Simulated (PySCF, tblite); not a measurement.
# C2H11BrSSi3: geometry, infrared bands and NMR shifts

What infrared bands and NMR shifts should C2H11BrSSi3 (`CS[SiH2][Si@H](Br)C[SiH3]`) show?

Programs: tblite 0.8.0 and PySCF 2.14.0, with density-fitted response routines of our own. Each step states its level of theory. These are calculated values for one molecule in the gas phase, unless marked as measured. Atoms are numbered from 0 throughout.

## 1. The molecule as given

18 atoms, charge 0, multiplicity 1; geometry from: force field or distance geometry start.

Bonds of the start (Å): C0–S1 1.80, S1–Si2 2.11, Si2–Si3 2.26, Si3–Br4 2.23, Si3–C5 1.88, C5–Si6 1.86, C0–H7 1.10, C0–H8 1.12, C0–H9 1.10, Si2–H10 1.44, Si2–H11 1.48, Si3–H12 1.48, C5–H13 1.12, C5–H14 1.12, Si6–H15 1.48, Si6–H16 1.47, Si6–H17 1.47.

## 2. Optimising the geometry with GFN2-xTB

What the job is given:

```
{"job": {"kind": "relax", "xc": "GFN2-xTB", "basis": "xTB"}, "charge": 0, "multiplicity": 1}
C      3.691100    -0.253900     0.287300
S      1.954000     0.211300     0.405500
Si     0.897200     0.246300    -1.416500
Si    -1.006000    -0.893700    -1.009800
Br    -2.697700    -0.049900    -2.189700
C     -1.313200    -0.781100     0.845600
Si    -3.008700    -0.101600     1.210200
H      3.827000    -1.295700    -0.034800
H      4.138800    -0.135700     1.305600
H      4.228700     0.460200    -0.359700
H      1.571100    -0.329400    -2.554700
H      0.480600     1.652100    -1.644100
H     -0.799800    -2.324200    -1.331000
H     -1.123100    -1.764100     1.343200
H     -0.540300    -0.085700     1.257600
H     -3.906500    -1.205700     1.634300
H     -3.505100     0.490100    -0.035000
H     -2.897000     0.902100     2.274200
```

The run is started by

```sh
$ OMP_NUM_THREADS=1 python probes_run.py task.json out
```

The driver reads the jobs from task.json and runs them one after another.

The program printed:

```text
step      E/eV     max force
  0    -610.34376    1.386
  1    -610.50074    1.135
  2    -610.61144    0.903
  3    -610.68662    0.743
  4    -610.80843    0.685
  5    -610.88151    0.651
  6    -610.92626    0.493
  7    -610.95572    0.389
  8    -610.97323    0.337
  9    -610.98734    0.315
 10    -611.00177    0.330
 11    -611.01461    0.291
 12    -611.02919    0.302
 13    -611.04216    0.358
 14    -611.05279    0.320
 15    -611.06210    0.207
 16    -611.06933    0.186
 17    -611.07500    0.245
 18    -611.08007    0.238
 19    -611.08445    0.158
 20    -611.08846    0.145
 21    -611.09268    0.208
 22    -611.09736    0.283
 23    -611.10212    0.253
 24    -611.10565    0.126
 25    -611.10782    0.104
 26    -611.10961    0.103
 27    -611.11178    0.142
 28    -611.11453    0.135
 29    -611.11726    0.111
 30    -611.11924    0.122
 31    -611.12065    0.112
 32    -611.12201    0.089
 33    -611.12359    0.124
 34    -611.12539    0.135
 35    -611.12730    0.128
 36    -611.12935    0.132
 37    -611.13168    0.113
 38    -611.13417    0.143
 39    -611.13630    0.128
 40    -611.13781    0.086
 41    -611.13900    0.085
 42    -611.14041    0.117
 43    -611.14267    0.185
 44    -611.14576    0.204
 45    -611.14891    0.147
 46    -611.15149    0.131
 47    -611.15373    0.112
 48    -611.15627    0.156
 49    -611.15934    0.153
 50    -611.16232    0.110
 51    -611.16505    0.122
 52    -611.16794    0.132
 53    -611.17059    0.188
 54    -611.17305    0.121
 55    -611.17575    0.118
 56    -611.18025    0.160
 57    -611.18415    0.175
 58    -611.19163    0.208
 59    -611.19944    0.204
 60    -611.20532    0.232
 61    -611.20738    0.255
 62    -611.21412    0.151
 63    -611.21762    0.112
 64    -611.22211    0.119
 65    -611.22492    0.161
 66    -611.22750    0.166
 67    -611.22975    0.151
 68    -611.23245    0.117
 69    -611.23632    0.131
 70    -611.24075    0.130
 71    -611.24379    0.138
 72    -611.24418    0.121
 73    -611.24647    0.100
 74    -611.24765    0.101
 75    -611.24994    0.078
 76    -611.25188    0.072
 77    -611.25334    0.075
 78    -611.25412    0.074
 79    -611.25497    0.074
 80    -611.25622    0.068
 81    -611.25782    0.086
 82    -611.25952    0.118
 83    -611.26118    0.108
 84    -611.26275    0.081
 85    -611.26417    0.069
 86    -611.26517    0.072
 87    -611.26625    0.067
 88    -611.26716    0.066
 89    -611.26809    0.061
 90    -611.26899    0.069
 91    -611.27006    0.075
 92    -611.27112    0.077
 93    -611.27207    0.066
 94    -611.27278    0.052
 95    -611.27331    0.041
 96    -611.27375    0.051
 97    -611.27413    0.045
 98    -611.27450    0.037
 99    -611.27487    0.042
100    -611.27524    0.040
101    -611.27564    0.044
102    -611.27606    0.048
103    -611.27643    0.033
104    -611.27672    0.036
105    -611.27696    0.028
106    -611.27718    0.032
107    -611.27743    0.033
108    -611.27770    0.038
109    -611.27797    0.037
110    -611.27820    0.036
111    -611.27837    0.030
112    -611.27854    0.032
113    -611.27878    0.041
114    -611.27906    0.039
115    -611.27933    0.045
116    -611.27955    0.035
117    -611.27974    0.030
118    -611.27990    0.035
119    -611.28006    0.035
120    -611.28019    0.023
121    -611.28031    0.025
122    -611.28046    0.028
123    -611.28069    0.041
124    -611.28099    0.051
125    -611.28130    0.045
126    -611.28155    0.045
127    -611.28174    0.039
128    -611.28189    0.032
129    -611.28203    0.032
130    -611.28215    0.027
131    -611.28231    0.038
132    -611.28249    0.039
133    -611.28269    0.032
134    -611.28284    0.031
135    -611.28302    0.039
136    -611.28326    0.057
137    -611.28364    0.070
138    -611.28407    0.061
139    -611.28448    0.049
140    -611.28483    0.044
141    -611.28520    0.047
142    -611.28558    0.055
143    -611.28602    0.049
144    -611.28645    0.047
145    -611.28698    0.070
146    -611.28751    0.080
147    -611.28841    0.088
148    -611.28908    0.078
149    -611.28986    0.085
150    -611.29040    0.079
151    -611.29113    0.064
152    -611.29165    0.061
153    -611.29220    0.063
154    -611.29264    0.055
155    -611.29311    0.054
156    -611.29367    0.057
157    -611.29452    0.076
158    -611.29556    0.086
159    -611.29665    0.073
160    -611.29695    0.103
161    -611.29802    0.045
162    -611.29839    0.046
163    -611.29884    0.041
164    -611.29909    0.043
165    -611.29960    0.046
166    -611.30002    0.045
167    -611.30039    0.036
168    -611.30076    0.037
169    -611.30115    0.045
170    -611.30148    0.045
171    -611.30180    0.041
172    -611.30212    0.056
173    -611.30261    0.050
174    -611.30319    0.051
175    -611.30434    0.070
176    -611.30469    0.040
177    -611.30514    0.036
178    -611.30584    0.048
179    -611.30627    0.042
180    -611.30711    0.043
181    -611.30753    0.050
182    -611.30769    0.037
183    -611.30790    0.047
184    -611.30811    0.029
185    -611.30836    0.033
186    -611.30865    0.036
187    -611.30902    0.056
188    -611.30950    0.060
189    -611.31010    0.074
190    -611.31067    0.075
191    -611.31137    0.077
192    -611.31206    0.071
193    -611.31292    0.059
194    -611.31342    0.052
195    -611.31423    0.061
196    -611.31488    0.059
197    -611.31510    0.073
198    -611.31563    0.045
199    -611.31598    0.044
200    -611.31664    0.050
201    -611.31693    0.049
202    -611.31744    0.058
203    -611.31781    0.052
204    -611.31796    0.046
205    -611.31821    0.026
206    -611.31833    0.029
207    -611.31850    0.030
208    -611.31860    0.030
209    -611.31870    0.024
210    -611.31880    0.022
211    -611.31890    0.025
212    -611.31903    0.028
213    -611.31921    0.038
214    -611.31943    0.044
215    -611.31970    0.039
216    -611.31996    0.033
217    -611.32016    0.029
218    -611.32030    0.026
219    -611.32041    0.030
220    -611.32053    0.022
221    -611.32063    0.017
222    -611.32070    0.017
223    -611.32072    0.014
224    -611.32076    0.013
225    -611.32078    0.014
226    -611.32082    0.017
227    -611.32086    0.019
228    -611.32092    0.022
229    -611.32100    0.023
230    -611.32111    0.020
231    -611.32122    0.021
232    -611.32130    0.023
233    -611.32136    0.018
234    -611.32142    0.016
235    -611.32150    0.022
236    -611.32159    0.022
237    -611.32168    0.021
238    -611.32177    0.021
239    -611.32187    0.024
240    -611.32198    0.025
241    -611.32207    0.027
242    -611.32215    0.022
243    -611.32224    0.024
244    -611.32236    0.020
245    -611.32243    0.021
246    -611.32248    0.016
247    -611.32251    0.014
248    -611.32254    0.009
```

Step by step: (not every step is listed)

```tsv
step	energy from step 0 (eV)	largest force (eV/Å)
0	0.0000	1.3856
1	-0.1570	1.1354
2	-0.2677	0.9035
3	-0.3429	0.7431
4	-0.4647	0.6854
5	-0.5378	0.6512
6	-0.5825	0.4926
7	-0.6120	0.3887
8	-0.6295	0.3365
31	-0.7769	0.1116
54	-0.8293	0.1207
77	-0.9096	0.0753
100	-0.9315	0.0404
123	-0.9369	0.0408
146	-0.9438	0.0805
169	-0.9574	0.0455
192	-0.9683	0.0714
215	-0.9759	0.0391
238	-0.9780	0.0213
243	-0.9785	0.0242
244	-0.9786	0.0203
245	-0.9787	0.0206
246	-0.9787	0.0158
247	-0.9787	0.0142
248	-0.9788	0.0086
```

Distances of close pairs at the start and the end, largest changes first:

```tsv
bond	before (Å)	after (Å)	change (Å)
C5–Si6	1.863	1.911	+0.048
Si2–Si3	2.255	2.303	+0.048
S1–Si2	2.107	2.146	+0.039
C0–H8	1.119	1.085	-0.033
C5–H13	1.118	1.091	-0.027
C5–H14	1.118	1.092	-0.026
Si2–H10	1.443	1.465	+0.022
Si6–H15	1.485	1.464	-0.021
```

The final coordinates are the input of the step that follows.

## 3. Vibrational analysis with GFN2-xTB

What the job is given:

```
{"job": {"kind": "ir", "xc": "GFN2-xTB", "basis": "xTB"}, "charge": 0, "multiplicity": 1}
C      3.991866    -0.314984    -0.047948
S      2.329855    -0.825205     0.460960
Si     1.206477    -0.078511    -1.207500
Si    -0.969785    -0.686411    -0.760103
Br    -2.175715     0.203411    -2.428942
C     -1.656491     0.009641     0.864156
Si    -3.448591    -0.479776     1.311896
H      4.244718    -0.791981    -0.990050
H      4.676988    -0.638467     0.728898
H      4.025298     0.765875    -0.146735
H      1.801742    -0.666396    -2.409841
H      1.472771     1.361878    -1.278354
H     -1.282399    -2.110470    -0.892179
H     -0.991412    -0.308312     1.668827
H     -1.594745     1.099913     0.835602
H     -3.511947    -1.939235     1.413713
H     -4.351423     0.002157     0.269295
H     -3.775964     0.138431     2.596648
```

The program printed:

```text
mode    cm-1     km/mol
  1      24.5      5.47
  2      36.2      2.12
  3      43.0      1.52
  4      56.9      4.98
  5      82.6      4.18
  6     104.2      2.87
  7     111.3      2.19
  8     128.2      0.05
  9     150.9      3.47
 10     170.8      7.30
 11     209.1      7.74
 12     364.5     12.14
 13     386.1     11.65
 14     470.5     48.71
 15     495.3     11.63
 16     516.9     47.66
 17     538.5     22.43
 18     560.3     11.45
 19     605.7    462.11
 20     636.7    302.36
 21     672.0    225.82
 22     704.9     75.02
 23     715.1    171.11
 24     733.1      6.96
 25     776.3    200.13
 26     783.0    160.34
 27     787.2    609.88
 28     806.1    100.80
 29     815.7     51.70
 30     953.6      0.14
 31     961.9      9.37
 32    1016.8      3.65
 33    1138.9    128.30
 34    1328.5      3.54
 35    1444.4      0.99
 36    1454.2      3.80
 37    1460.9      8.66
 38    2213.2    131.07
 39    2236.8    201.73
 40    2242.8    111.95
 41    2262.6    354.54
 42    2274.9    399.17
 43    2295.7    220.83
 44    2952.8     27.14
 45    2970.0      9.01
 46    3027.3      6.42
 47    3031.4     10.64
 48    3055.8      2.25
```

The strongest bands and the atoms that carry them (share of the mass-weighted mode):

```tsv
cm⁻¹	km/mol	atoms
606	462.1	H12 61 %, Si3 12 %, H10 11 %
637	302.4	H12 67 %
672	225.8	C5 37 %, Si6 13 %, H11 12 %, Si3 11 %
787	609.9	H16 25 %, H17 24 %, H15 18 %, Si6 15 %
2237	201.7	H12 79 %
2263	354.5	H15 90 %
2275	399.2	H17 95 %
2296	220.8	H16 97 %
```

## 4. NMR shieldings: PBE0/pcSseg-1

The job, as its differences from that of step 3:

```diff
@@ -1,2 +1,2 @@
-{"job": {"kind": "ir", "xc": "GFN2-xTB", "basis": "xTB"}, "charge": 0, "multiplicity": 1}
+{"job": {"kind": "nmr", "xc": "PBE0", "basis": "pcSseg-1"}, "charge": 0, "multiplicity": 1}
 C      3.991866    -0.314984    -0.047948
```

Method: GIAO PBE0/pcSseg-1 NMR shielding, non-relativistic, gas phase.

The program printed:

```text
coarse grid: 70440 points
cycle   1  E = -3922.4421163757  dE = -9.412e-01  |g| = 7.730e-01  |ddm| = 3.925e+00
cycle   2  E = -3922.4317851191  dE =  1.033e-02  |g| = 5.374e-01  |ddm| = 9.438e-01
cycle   3  E = -3922.4838266572  dE = -5.204e-02  |g| = 1.844e-01  |ddm| = 7.055e-01
cycle   4  E = -3922.4932176579  dE = -9.391e-03  |g| = 2.797e-02  |ddm| = 2.121e-01
cycle   5  E = -3922.4933367948  dE = -1.191e-04  |g| = 6.432e-03  |ddm| = 2.886e-02
cycle   6  E = -3922.4933474985  dE = -1.070e-05  |g| = 1.715e-03  |ddm| = 9.830e-03
cycle   7  E = -3922.4933482453  dE = -7.468e-07  |g| = 5.176e-04  |ddm| = 2.732e-03
final grid: 142112 points
cycle   8  E = -3922.4933736984  dE =  2.195e-09  |g| = 6.771e-04  |ddm| = 1.964e-03
cycle   9  E = -3922.4933736196  dE =  7.884e-08  |g| = 8.955e-04  |ddm| = 1.876e-03
cycle  10  E = -3922.4933737987  dE = -1.791e-07  |g| = 5.431e-05  |ddm| = 1.043e-03
cycle  11  E = -3922.4933737994  dE = -7.549e-10  |g| = 6.994e-06  |ddm| = 6.738e-05
converged SCF energy = -3922.4933737994

GIAO shielding tensors (ppm)
atom      isotropic    diamagn.    paramagn.     s11        s22        s33       span
  0 C      169.107     250.489     -81.382    157.275    159.468    190.580     33.305
  1 S      737.770    1061.550    -323.781    643.842    647.031    922.437    278.595
  2 Si     397.010     881.284    -484.274    346.549    381.898    462.583    116.034
  3 Si     353.872     879.632    -525.761    295.985    380.534    385.096     89.111
  4 Br    2757.646    3125.998    -368.352   2597.185   2812.619   2863.133    265.948
  5 C      190.117     260.934     -70.817    175.650    191.924    202.777     27.126
  6 Si     424.103     878.270    -454.168    396.877    414.355    461.076     64.200
  7 H       29.660      28.435       1.225     23.946     27.574     37.462     13.517
  8 H       29.478      28.273       1.205     23.293     26.409     38.731     15.438
  9 H       29.682      29.709      -0.027     24.012     27.730     37.304     13.292
 10 H       27.118      30.174      -3.056     22.788     26.433     32.132      9.343
 11 H       27.077      30.864      -3.787     23.364     26.371     31.495      8.131
 12 H       26.105      29.911      -3.806     22.747     24.472     31.097      8.350
 13 H       31.558      34.711      -3.153     24.380     30.829     39.464     15.083
 14 H       31.453      34.184      -2.731     27.154     29.815     37.391     10.237
 15 H       27.762      27.721       0.041     24.075     25.990     33.220      9.145
 16 H       27.433      27.650      -0.216     22.608     28.154     31.538      8.931
 17 H       27.615      27.375       0.240     23.617     25.216     34.012     10.395
```

Wall time 2 min (1 thread of Intel Xeon at 2.50GHz, shared host); peak memory 1 GiB.

The references, computed at this level on geometries of the same kind, shield at (ppm): 1H TMS 31.72, 13C TMS 186.9, 29Si TMS 349.2, 33S CS2 504, 79Br HBr 2622. Their shielding less the atom's gives the shift. The references are single molecules in the gas phase. Atoms listed in one row are averaged.

```tsv
atoms	environment	σ (ppm)	δ (ppm)	δ scaled to CDCl3
C0	methyl carbon bonded to S	169.1	17.8	11.1
C5	sp3 CH2 bonded to 2 Si	190.1	-3.2	-5.0
H12	hydrogen on a silicon bonded to C, Br, Si	26.11	5.61	–
H11	hydrogen on a silicon bonded to S, Si	27.08	4.64	–
H10	hydrogen on a silicon bonded to S, Si	27.12	4.60	–
H15, H16, H17	hydrogen on a silicon bonded to C	27.60	4.11	–
H7, H8, H9	hydrogen on a methyl carbon bonded to S	29.61	2.11	2.09
H14	hydrogen on an sp3 CH2 bonded to 2 Si	31.45	0.26	0.35
H13	hydrogen on an sp3 CH2 bonded to 2 Si	31.56	0.16	0.26
S1	sulfur bonded to C, Si	738	-234	–
Si3	silicon bonded to C, Br, Si, H	353.9	-4.7	–
Si2	silicon bonded to S, Si, 2 H	397.0	-47.9	–
Si6	silicon bonded to C, 3 H	424.1	-74.9	–
Br4	bromine bonded to Si	2758	-136	–
```

The scaled column applies a straight-line fit of computed shieldings to shifts measured in CDCl3, with any fitted terms for Cl, Br or S neighbours (root-mean-square error 0.16 ppm for H, 1.9 ppm for C).

The run also stored atomic charges by several schemes (e):

```tsv
atoms	Mulliken	IAO	Hirshfeld	ESP fit
C0	-0.38	-0.50	-0.11	-0.48
S1	-0.32	-0.19	-0.11	-0.21
Si2	0.32	0.39	0.21	0.12
Si3	0.57	0.60	0.27	0.15
Br4	-0.38	-0.28	-0.12	-0.16
C5	-0.86	-0.82	-0.25	-0.26
Si6	0.51	0.61	0.32	0.41
```

Mayer bond orders: C0–S1 0.99, S1–Si2 0.97, Si2–Si3 0.91, Si3–Br4 0.89, Si3–C5 0.93, C5–Si6 0.89.

## 5. What came out

| quantity | value |
| --- | --- |
| strongest single infrared mode (GFN2-xTB) | 787 cm⁻¹, 610 km/mol |
| zero-point energy (GFN2-xTB) | 72.6 kcal/mol |
| 13C shifts against TMS (PBE0/pcSseg-1) | 17.8, -3.2 ppm |
| 1H shifts against TMS (PBE0/pcSseg-1, means over atoms taken as alike) | 5.61, 4.64, 4.60, 4.11, 2.11, 0.26, 0.16 ppm |
| 33S shifts against CS2 (PBE0/pcSseg-1) | -234 ppm |
| 29Si shifts against TMS (PBE0/pcSseg-1) | -4.7, -47.9, -74.9 ppm |
| 79Br shifts against HBr (PBE0/pcSseg-1) | -136 ppm |

What this shows: Relaxing lowered the energy by 0.979 eV in 248 steps; the close pair that moved most is C5–Si6, from 1.863 to 1.911 Å. No mode is imaginary among the 48: a minimum at this level. The strongest single mode, at 787 cm⁻¹, is spread over several atoms, H16, H17, H15, Si6 among them. GFN2-xTB is a fitted tight-binding method: band positions and strengths are rough. Its intensities can rank the bands wrongly. Spin-orbit coupling is left out, which matters for shieldings and couplings at and beside the heavy atoms.
